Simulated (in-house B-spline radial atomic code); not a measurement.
# Cf¹¹⁺: density, ELF and screening along the radius

Aim: the shell structure of Cf¹¹⁺ in the radial density, the electron localisation function and the screened nuclear charge, under several settings.

Program: in-house B-spline radial atomic code version 1. Level of theory: several methods, spin-polarised, as named in each step; spherical all-electron atom at the radial basis limit. These are calculated values, not measurements, unless marked.

### Step 1. What is computed

| Property | Result |
| --- | --- |
| element | californium (Z = 98) |
| charge | +11 |
| electrons | 87 |
| configuration | [Xe] 4f14 5d10 5f5 6s2 6p2 |
| nucleus | point (non-relativistic runs) or finite (X2C runs) |

Outer shells as boxes (Hund's rule):

[Xe] 4f14 5d10 5f5 6s2 6p2
```
[Xe] core
4f [↑↓][↑↓][↑↓][↑↓][↑↓][↑↓][↑↓]
5d [↑↓][↑↓][↑↓][↑↓][↑↓]
5f [↑ ][↑ ][↑ ][↑ ][↑ ][  ][  ]
6s [↑↓]
6p [↑ ][↑ ][  ]
```

Where spins are not typed, each open shell is filled with up spins first.

### Step 2. LDA (VWN5), non-rel.

Settings of the run:

```ini
Z = 98
electrons = 87.0
configuration = [Xe] 4f14 5d10 5f5 6s2 6p2
hamiltonian = nr
method = lda,vwn
spin_polarised = True
```

On the command line:

```bash
python run_scf.py task.json out
```

task.json lists these runs, among others, and the program works through them in turn.

From the run's result record (rounded, not every field):

```text
{
  "status": "converged",
  "scf [iteration, energy, orbital gradient]": [
    [1, -29723.1753206, 2.16],
    [2, -29755.8874399, 1.22],
    [3, -29777.1286386, 0.256],
    [4, -29778.0437495, 0.0647],
    [5, -29778.087341, 0.0302],
    [6, -29778.0985703, 0.00827],
    [7, -29778.0992023, 0.000311],
    [8, -29778.0992034, 1.11e-05],
    [9, -29778.0992034, 5.89e-07]
  ],
  "energy [hartree]": {"total": -29778.0992034, "kinetic": 29770.759344, "nuclear": -70073.8861572, "coulomb": 10990.1040921, "xc": -465.076482401},
  "orbitals [hartree, bohr; first row names the columns]": [
    ["name", "occ", "eps", "<r>", "<r^2>", "<1/r>", "r_max", "density_at_nucleus", "spin_orbit_zeta"],
    ["1s up", 1.0, -4214.0584, 0.01543, 0.00031798, 97.396, 0.010248, 295900.0, "-"],
    ["1s down", 1.0, -4214.0532, 0.01543, 0.00031798, 97.396, 0.010248, 295900.0, "-"],
    ["2s up", 1.0, -746.07551, 0.064419, 0.0048587, 23.16, 0.05535, 33418.0, "-"],
    ["2s down", 1.0, -746.06747, 0.064419, 0.0048585, 23.16, 0.05535, 33418.0, "-"],
    ["2p up", 3.0, -723.77757, 0.054269, 0.0035598, 23.215, 0.042784, "-", 87.434],
    ["2p down", 3.0, -723.7703, 0.054269, 0.0035598, 23.215, 0.042785, "-", 87.435],
    ["3s up", 1.0, -197.0278, 0.1596, 0.02899, 9.1711, 0.14902, 7823.4, "-"],
    ["3s down", 1.0, -196.98186, 0.15959, 0.028989, 9.1715, 0.14901, 7824.1, "-"],
    ["3p up", 3.0, -185.93129, 0.15107, 0.026351, 9.1427, 0.13939, "-", 20.013],
    ["3p down", 3.0, -185.8877, 0.15107, 0.02635, 9.1432, 0.13938, "-", 20.015],
    ["3d up", 5.0, -165.127, 0.13053, 0.019809, 9.1024, 0.10828, "-", 3.3789],
    ["3d down", 5.0, -165.09255, 0.13052, 0.019806, 9.1031, 0.10827, "-", 3.3795],
    ["4s up", 1.0, -56.27774, 0.33676, 0.12743, 4.2069, 0.32227, 2154.8, "-"],
    ["4s down", 1.0, -56.248023, 0.33667, 0.12735, 4.2078, 0.32228, 2155.4, "-"],
    ["4p up", 3.0, -51.036798, 0.33498, 0.12696, 4.1366, 0.31827, "-", 5.328],
    ["4p down", 3.0, -51.005998, 0.33488, 0.12687, 4.1374, 0.31828, "-", 5.3297],
    ["4d up", 5.0, -41.214691, 0.32866, 0.12385, 3.9979, 0.30468, "-", 0.82832],
    ["4d down", 5.0, -41.181407, 0.32853, 0.12373, 3.9988, 0.3047, "-", 0.82857],
    ["5s up", 1.0, -17.472747, 0.67623, 0.50985, 2.017, 0.64861, 592.81, "-"],
    ["5s down", 1.0, -17.32326, 0.67501, 0.50804, 2.0216, 0.64774, 595.94, "-"],
    ["5p up", 3.0, -15.333218, 0.69853, 0.54608, 1.9342, 0.6641, "-", 1.3883],
    ["5p down", 3.0, -15.179539, 0.69711, 0.54391, 1.9391, 0.66308, "-", 1.3965],
    ["4f up", 7.0, -27.511792, 0.31061, 0.11183, 3.787, 0.25467, "-", 0.18057],
    ["4f down", 7.0, -27.469084, 0.31046, 0.11168, 3.7879, 0.25474, "-", 0.18063],
    ["5d up", 5.0, -11.516124, 0.75426, 0.64215, 1.755, 0.70041, "-", 0.18722],
    ["5d down", 5.0, -11.353858, 0.75235, 0.63904, 1.7604, 0.69896, "-", 0.18862],
    ["5f up", 5.0, -6.8729912, 0.90508, 0.94062, 1.4168, 0.79236, "-", 0.027866],
    ["6s up", 1.0, -7.0713766, 1.3256, 1.9421, 0.99178, 1.2843, 159.28, "-"],
    ["6s down", 1.0, -6.9007865, 1.3329, 1.9644, 0.98536, 1.2864, 156.84, "-"],
    ["6p up", 2.0, -6.2946502, 1.4027, 2.1778, 0.93371, 1.3548, "-", 0.35958]
  ],
  "sum_r [bohr^k]": {"-1": 715.0397, "1": 36.39307, "2": 27.92364},
  "density_at_nucleus [bohr^-3]": 680099.0,
  "spin_density_at_nucleus [bohr^-3]": -2.984,
  "mass_velocity [hartree]": -7968.951,
  "darwin [hartree]": 5575.05,
  "radius_at_0.001 [bohr]": 2.628,
  "radius_enclosing_fraction [bohr]": {"0.5": 0.2969, "0.9": 0.9434, "0.99": 1.72},
  "slater [hartree]": {
    "F0(5f up,5f up)": 0.99395,
    "F2(5f up,5f up)": 0.51469,
    "F4(5f up,5f up)": 0.34477,
    "F6(5f up,5f up)": 0.25661,
    "F0(5f up,6p up)": 0.73897,
    "F2(5f up,6p up)": 0.30875,
    "G2(5f up,6p up)": 0.13759,
    "G4(5f up,6p up)": 0.1149,
    "F0(6p up,6p up)": 0.63929,
    "F2(6p up,6p up)": 0.35422
  }
}
```

Run time: 0.68 s. Hardware: 1 thread, shared host.

radius_at_0.001 is where the density falls to 0.001 electrons per bohr³.

Fields along the radius, from the same record (one point in 2):

| r (bohr) | 4πr²n (1/bohr) | ELF | screened charge r·V (e) | reduced gradient s | 4πr²(n↑−n↓) |
| --- | --- | --- | --- | --- | --- |
| 0.00268 | 36.32 | 0.9983 | 96.11 | 0.4276 | -0.00004 |
| 0.00412 | 64.84 | 0.9963 | 95.12 | 0.4670 | 0.0003067 |
| 0.00633 | 99.93 | 0.9883 | 93.68 | 0.5300 | 0.002191 |
| 0.00972 | 125.0 | 0.9379 | 91.60 | 0.6212 | 0.009737 |
| 0.0149 | 123.8 | 0.6332 | 88.71 | 0.6759 | 0.03215 |
| 0.0229 | 122.1 | 0.3359 | 84.67 | 0.4388 | 0.07351 |
| 0.0352 | 163.9 | 0.6141 | 79.12 | 0.2687 | 0.08452 |
| 0.0541 | 180.8 | 0.6371 | 71.92 | 0.4068 | 0.01803 |
| 0.0832 | 160.7 | 0.3981 | 63.03 | 0.2812 | 0.2447 |
| 0.128 | 179.2 | 0.6676 | 52.58 | 0.3146 | 1.075 |
| 0.196 | 124.0 | 0.3389 | 41.61 | 0.2965 | 2.128 |
| 0.301 | 134.0 | 0.7185 | 30.67 | 0.3011 | 0.9529 |
| 0.463 | 53.13 | 0.2649 | 22.14 | 0.5050 | 1.403 |
| 0.711 | 44.31 | 0.7083 | 15.64 | 0.3578 | 6.753 |
| 1.09 | 15.67 | 0.3688 | 12.20 | 0.7375 | 5.838 |
| 1.68 | 3.494 | 0.5106 | 11.12 | 1.446 | 2.040 |
| 2.58 | 0.1083 | 0.06337 | 11.00 | 7.931 | 0.07074 |
| 3.96 | 0.00009 | 0.00001 | 11.00 | 126.9 | 0.00007 |

### Step 3. PBE, non-rel.

The settings differ from step 2 so:

```diff
@@ -4,3 +4,3 @@
 hamiltonian = nr
-method = lda,vwn
+method = pbe,pbe
 spin_polarised = True
```

Main fields:

```text
{
  "status": "converged",
  "iterations": 9,
  "energy [hartree]": {"total": -29789.0245358, "kinetic": 29783.8077442, "nuclear": -70087.9602481, "coulomb": 10991.2116887, "xc": -476.083720663},
  "orbitals [hartree, bohr; first row names the columns]": [
    ["name", "occ", "eps", "<r>"],
    ["1s up", 1.0, -4216.4059, 0.015423],
    ["1s down", 1.0, -4216.4011, 0.015423],
    ["2s up", 1.0, -746.38199, 0.064397],
    ["2s down", 1.0, -746.37628, 0.064396],
    ["2p up", 3.0, -723.91138, 0.054261],
    ["2p down", 3.0, -723.9055, 0.05426],
    ["3s up", 1.0, -197.09139, 0.15953],
    ["3s down", 1.0, -197.04309, 0.15952],
    ["3p up", 3.0, -185.94714, 0.15104],
    ["3p down", 3.0, -185.90178, 0.15103],
    ["3d up", 5.0, -165.12159, 0.13052],
    ["3d down", 5.0, -165.08739, 0.13051],
    ["4s up", 1.0, -56.314108, 0.3364],
    ["4s down", 1.0, -56.292314, 0.33633],
    ["4p up", 3.0, -51.05189, 0.33469],
    ["4p down", 3.0, -51.028482, 0.33461],
    ["4d up", 5.0, -41.210261, 0.32846],
    ["4d down", 5.0, -41.182953, 0.32836],
    ["5s up", 1.0, -17.486191, 0.67643],
    ["5s down", 1.0, -17.32944, 0.67496],
    ["5p up", 3.0, -15.34095, 0.69879],
    ["5p down", 3.0, -15.179, 0.69705],
    ["4f up", 7.0, -27.491542, 0.31051],
    ["4f down", 7.0, -27.451418, 0.31039],
    ["5d up", 5.0, -11.518172, 0.75447],
    ["5d down", 5.0, -11.345274, 0.75201],
    ["5f up", 5.0, -6.8690464, 0.90465],
    ["6s up", 1.0, -7.0573798, 1.3259],
    ["6s down", 1.0, -6.8647391, 1.3346],
    ["6p up", 2.0, -6.27975, 1.4038]
  ],
  "sum_r [bohr^k]": {"-1": 715.1833, "1": 36.38915, "2": 27.92022}
}
```

It took 0.34 s on 1 thread, shared host.

Fields along the radius, from the same record (one point in 4):

| r (bohr) | 4πr²n (1/bohr) | ELF | screened charge r·V (e) | reduced gradient s | 4πr²(n↑−n↓) |
| --- | --- | --- | --- | --- | --- |
| 0.00268 | 36.36 | 0.9983 | 96.10 | 0.4276 | -0.00003 |
| 0.00633 | 100.0 | 0.9883 | 93.67 | 0.5301 | 0.002167 |
| 0.0149 | 123.8 | 0.6329 | 88.71 | 0.6762 | 0.03172 |
| 0.0353 | 164.3 | 0.6164 | 79.07 | 0.2689 | 0.08292 |
| 0.0832 | 160.7 | 0.3978 | 63.03 | 0.2810 | 0.2415 |
| 0.196 | 123.9 | 0.3383 | 41.61 | 0.2965 | 2.125 |
| 0.463 | 52.96 | 0.2634 | 22.14 | 0.5067 | 1.378 |
| 1.09 | 15.64 | 0.3674 | 12.20 | 0.7392 | 5.850 |
| 2.58 | 0.1112 | 0.06591 | 11.00 | 7.781 | 0.07246 |

### Step 4. Hartree-Fock, non-rel.

The settings differ from step 3 so:

```diff
@@ -4,3 +4,3 @@
 hamiltonian = nr
-method = pbe,pbe
+method = hf
 spin_polarised = True
```

Main fields:

```text
{
  "status": "converged",
  "iterations": 10,
  "energy [hartree]": {"total": -29784.983747, "kinetic": 29784.9835396, "nuclear": -70088.2077365, "coulomb": 10989.2122686, "exact_exchange": -470.971818623},
  "orbitals [hartree, bohr; first row names the columns]": [
    ["name", "occ", "eps", "<r>"],
    ["1s up", 1.0, -4243.3315, 0.015423],
    ["1s down", 1.0, -4243.3218, 0.015423],
    ["2s up", 1.0, -758.08473, 0.064373],
    ["2s down", 1.0, -758.07227, 0.064371],
    ["2p up", 3.0, -734.46212, 0.05429],
    ["2p down", 3.0, -734.44863, 0.054289],
    ["3s up", 1.0, -203.05666, 0.15934],
    ["3s down", 1.0, -202.96465, 0.15933],
    ["3p up", 3.0, -191.35305, 0.15102],
    ["3p down", 3.0, -191.25299, 0.15101],
    ["3d up", 5.0, -169.75716, 0.13065],
    ["3d down", 5.0, -169.6604, 0.13062],
    ["4s up", 1.0, -59.521879, 0.33496],
    ["4s down", 1.0, -59.476105, 0.33481],
    ["4p up", 3.0, -53.93266, 0.33352],
    ["4p down", 3.0, -53.879498, 0.33339],
    ["4d up", 5.0, -43.563659, 0.32749],
    ["4d down", 5.0, -43.510354, 0.32723],
    ["5s up", 1.0, -18.976512, 0.67643],
    ["5s down", 1.0, -18.644567, 0.67458],
    ["5p up", 3.0, -16.615215, 0.70063],
    ["5p down", 3.0, -16.237977, 0.69829],
    ["4f up", 7.0, -29.111987, 0.31],
    ["4f down", 7.0, -29.000837, 0.31011],
    ["5d up", 5.0, -12.389098, 0.75659],
    ["5d down", 5.0, -11.914564, 0.75294],
    ["5f up", 5.0, -7.2992992, 0.90085],
    ["6s up", 1.0, -7.4134559, 1.3372],
    ["6s down", 1.0, -7.0008896, 1.3519],
    ["6p up", 2.0, -6.5346776, 1.4134]
  ],
  "sum_r [bohr^k]": {"-1": 715.1858, "1": 36.41677, "2": 28.00848}
}
```

Wall time 0.61 s (1 thread, shared host).

The record's radial tables, every 4th point:

| r (bohr) | 4πr²n (1/bohr) | ELF | screened charge r·V (e) | reduced gradient s | 4πr²(n↑−n↓) |
| --- | --- | --- | --- | --- | --- |
| 0.00269 | 36.56 | 0.9983 | 96.10 | 0.4277 | 0.00010 |
| 0.00634 | 100.2 | 0.9883 | 93.67 | 0.5302 | 0.002396 |
| 0.0150 | 123.6 | 0.6252 | 88.66 | 0.6759 | 0.03097 |
| 0.0354 | 164.6 | 0.6189 | 79.03 | 0.2690 | 0.07820 |
| 0.0835 | 160.7 | 0.3982 | 62.95 | 0.2784 | 0.2342 |
| 0.197 | 123.5 | 0.3362 | 41.48 | 0.2908 | 2.155 |
| 0.466 | 51.97 | 0.2544 | 22.04 | 0.5013 | 1.399 |
| 1.10 | 15.13 | 0.3587 | 12.17 | 0.7517 | 5.780 |
| 2.60 | 0.1077 | 0.07110 | 11.00 | 7.895 | 0.06767 |

### Step 5. SCAN, non-rel.

The settings differ from step 4 so:

```diff
@@ -4,3 +4,3 @@
 hamiltonian = nr
-method = hf
+method = scan,scan
 spin_polarised = True
```

Main fields:

```text
{
  "status": "converged",
  "iterations": 9,
  "energy [hartree]": {"total": -29790.6634335, "kinetic": 29785.4716252, "nuclear": -70088.517647, "coulomb": 10990.1336436, "xc": -477.751055357},
  "orbitals [hartree, bohr; first row names the columns]": [
    ["name", "occ", "eps", "<r>"],
    ["1s up", 1.0, -4220.2525, 0.015424],
    ["1s down", 1.0, -4220.2477, 0.015424],
    ["2s up", 1.0, -748.00347, 0.064368],
    ["2s down", 1.0, -747.9944, 0.064367],
    ["2p up", 3.0, -725.3116, 0.054253],
    ["2p down", 3.0, -725.30373, 0.054253],
    ["3s up", 1.0, -198.04683, 0.15941],
    ["3s down", 1.0, -198.01159, 0.1594],
    ["3p up", 3.0, -186.7084, 0.15102],
    ["3p down", 3.0, -186.671, 0.15102],
    ["3d up", 5.0, -165.56252, 0.13062],
    ["3d down", 5.0, -165.52584, 0.13062],
    ["4s up", 1.0, -56.895328, 0.3357],
    ["4s down", 1.0, -56.876881, 0.33564],
    ["4p up", 3.0, -51.511999, 0.33429],
    ["4p down", 3.0, -51.488663, 0.33422],
    ["4d up", 5.0, -41.49528, 0.32846],
    ["4d down", 5.0, -41.463062, 0.32835],
    ["5s up", 1.0, -17.720437, 0.67584],
    ["5s down", 1.0, -17.538624, 0.67524],
    ["5p up", 3.0, -15.518964, 0.69831],
    ["5p down", 3.0, -15.329282, 0.69748],
    ["4f up", 7.0, -27.639113, 0.31063],
    ["4f down", 7.0, -27.589566, 0.31047],
    ["5d up", 5.0, -11.610222, 0.75406],
    ["5d down", 5.0, -11.40234, 0.75245],
    ["5f up", 5.0, -6.8813573, 0.90471],
    ["6s up", 1.0, -7.0710457, 1.3291],
    ["6s down", 1.0, -6.8562166, 1.3378],
    ["6p up", 2.0, -6.2852385, 1.4069]
  ],
  "sum_r [bohr^k]": {"-1": 715.189, "1": 36.40013, "2": 27.94757}
}
```

Wall time 0.55 s (1 thread, shared host).

Meta-GGA runs start from a PBE run whose iterations are not counted.

The record's radial tables, every 4th point:

| r (bohr) | 4πr²n (1/bohr) | ELF | screened charge r·V (e) | reduced gradient s | 4πr²(n↑−n↓) |
| --- | --- | --- | --- | --- | --- |
| 0.00268 | 36.37 | 0.9983 | 96.10 | 0.4275 | -0.00001 |
| 0.00633 | 100.0 | 0.9883 | 93.67 | 0.5300 | 0.002197 |
| 0.0150 | 123.6 | 0.6252 | 88.66 | 0.6758 | 0.03194 |
| 0.0353 | 164.3 | 0.6168 | 79.07 | 0.2685 | 0.08264 |
| 0.0833 | 160.5 | 0.3975 | 63.01 | 0.2801 | 0.2475 |
| 0.197 | 123.6 | 0.3380 | 41.48 | 0.2913 | 2.137 |
| 0.464 | 52.64 | 0.2613 | 22.11 | 0.5036 | 1.404 |
| 1.10 | 15.18 | 0.3625 | 12.16 | 0.7404 | 5.786 |
| 2.59 | 0.1049 | 0.06248 | 11.00 | 8.057 | 0.06813 |

### Step 6. LDA (VWN5), X2C

Settings of the run:

```ini
Z = 98
electrons = 87.0
configuration = [Xe] 4f14 5d10 5f5 6s2 6p2
hamiltonian = x2c
method = lda,vwn
spin_polarised = True
nucleus = fermi
rms_radius = 5.843482606682491
mass_number = 251
atomic_mass = 251.079587171
speed_of_light = 137.035999084
```

Main fields:

```text
{
  "status": "converged",
  "iterations": 9,
  "energy [hartree]": {"total": -32905.6759286, "kinetic": 41822.2859925, "nuclear": -85821.3522522, "coulomb": 11616.3237509, "xc": -522.933419718},
  "orbitals [hartree, bohr; first row names the columns]": [
    ["name", "occ", "eps", "<r>"],
    ["1s up", 1.0, -4957.2036, 0.011426],
    ["1s down", 1.0, -4957.1975, 0.011426],
    ["2s up", 1.0, -955.15548, 0.050926],
    ["2s down", 1.0, -955.14997, 0.050926],
    ["2p up", 3.0, -784.58521, 0.048408],
    ["2p down", 3.0, -784.57843, 0.048407],
    ["3s up", 1.0, -251.16544, 0.13368],
    ["3s down", 1.0, -251.12862, 0.13367],
    ["3p up", 3.0, -204.28669, 0.13868],
    ["3p down", 3.0, -204.24838, 0.13867],
    ["3d up", 5.0, -164.0106, 0.12774],
    ["3d down", 5.0, -163.97866, 0.12773],
    ["4s up", 1.0, -71.296938, 0.28891],
    ["4s down", 1.0, -71.26759, 0.28891],
    ["4p up", 3.0, -55.902123, 0.3123],
    ["4p down", 3.0, -55.873842, 0.31226],
    ["4d up", 5.0, -40.766448, 0.32474],
    ["4d down", 5.0, -40.735481, 0.32464],
    ["5s up", 1.0, -21.476546, 0.58781],
    ["5s down", 1.0, -21.361376, 0.58662],
    ["5p up", 3.0, -16.481181, 0.65868],
    ["5p down", 3.0, -16.34359, 0.65695],
    ["4f up", 7.0, -25.767397, 0.31559],
    ["4f down", 7.0, -25.726824, 0.31542],
    ["5d up", 5.0, -11.304951, 0.75532],
    ["5d down", 5.0, -11.144693, 0.75259],
    ["5f up", 5.0, -6.5074445, 0.94198],
    ["6s up", 1.0, -8.1114316, 1.1746],
    ["6s down", 1.0, -7.9157119, 1.1771],
    ["6p up", 2.0, -6.5760042, 1.3405]
  ],
  "sum_r [bohr^k]": {"-1": 929.9033, "1": 35.31085, "2": 26.33278}
}
```

Run time: 0.42 s. Hardware: 1 thread, shared host.

The record's radial tables, every 4th point:

| r (bohr) | 4πr²n (1/bohr) | ELF | screened charge r·V (e) | reduced gradient s | 4πr²(n↑−n↓) |
| --- | --- | --- | --- | --- | --- |
| 0.00265 | 117.5 | 0.9982 | 95.70 | 0.7600 | 0.00005 |
| 0.00623 | 157.7 | 0.9655 | 93.08 | 0.7592 | 0.008318 |
| 0.0146 | 125.7 | 0.3498 | 88.00 | 0.6469 | 0.05994 |
| 0.0344 | 194.3 | 0.7408 | 78.34 | 0.3463 | 0.07536 |
| 0.0809 | 164.7 | 0.4328 | 62.66 | 0.2126 | 0.2531 |
| 0.190 | 120.4 | 0.3193 | 41.72 | 0.2612 | 1.998 |
| 0.447 | 57.81 | 0.3096 | 22.32 | 0.4833 | 0.9304 |
| 1.05 | 17.99 | 0.4507 | 12.22 | 0.6731 | 6.669 |
| 2.47 | 0.1077 | 0.02539 | 11.00 | 7.986 | 0.08977 |

### Step 7. Results

| run | total energy (hartree) | highest level (eV) | radius holding 50 / 90 / 99 % (bohr) | radius at n = 0.001 (bohr) | ELF minima on the full grid (bohr) |
| --- | --- | --- | --- | --- | --- |
| LDA (VWN5), non-rel. | -29778.0992 | -171.29 | 0.297 / 0.943 / 1.72 | 2.63 | 0.023, 0.083, 0.20, 0.46, 1.1 |
| PBE, non-rel. | -29789.0245 | -170.88 | 0.297 / 0.943 / 1.72 | 2.63 | 0.023, 0.083, 0.20, 0.46, 1.1 |
| Hartree-Fock, non-rel. | -29784.9837 | -177.82 | 0.297 / 0.943 / 1.73 | 2.65 | 0.023, 0.084, 0.20, 0.47, 1.1 |
| SCAN, non-rel. | -29790.6634 | -171.03 | 0.297 / 0.943 / 1.72 | 2.63 | 0.023, 0.083, 0.20, 0.46, 1.1 |
| LDA (VWN5), X2C | -32905.6759 | -177.08 | 0.289 / 0.931 / 1.64 | 2.53 | 0.018, 0.065, 0.19, 0.45, 1.1 |

**Reading.** In the first run ELF has 5 minima on the grid, which mark the borders between shells. On the record's full grid the screened charge (r times the electrostatic potential) falls from 97.9 near the nucleus to 11.00 at 4.9 bohr; far out it tends to the net charge, 11. The radius that holds 99 % of the electrons runs from 1.64 bohr (LDA (VWN5), X2C) to 1.73 bohr (Hartree-Fock, non-rel.). The grid is coarse (about 24 % a step), so the places of minima are rough. For X2C runs ELF uses the non-relativistic kinetic energy density, and the fields carry no picture-change correction.

Members of this set that are not shown: 5 used exact exchange with fractional occupations of an open shell, which is unsound here.
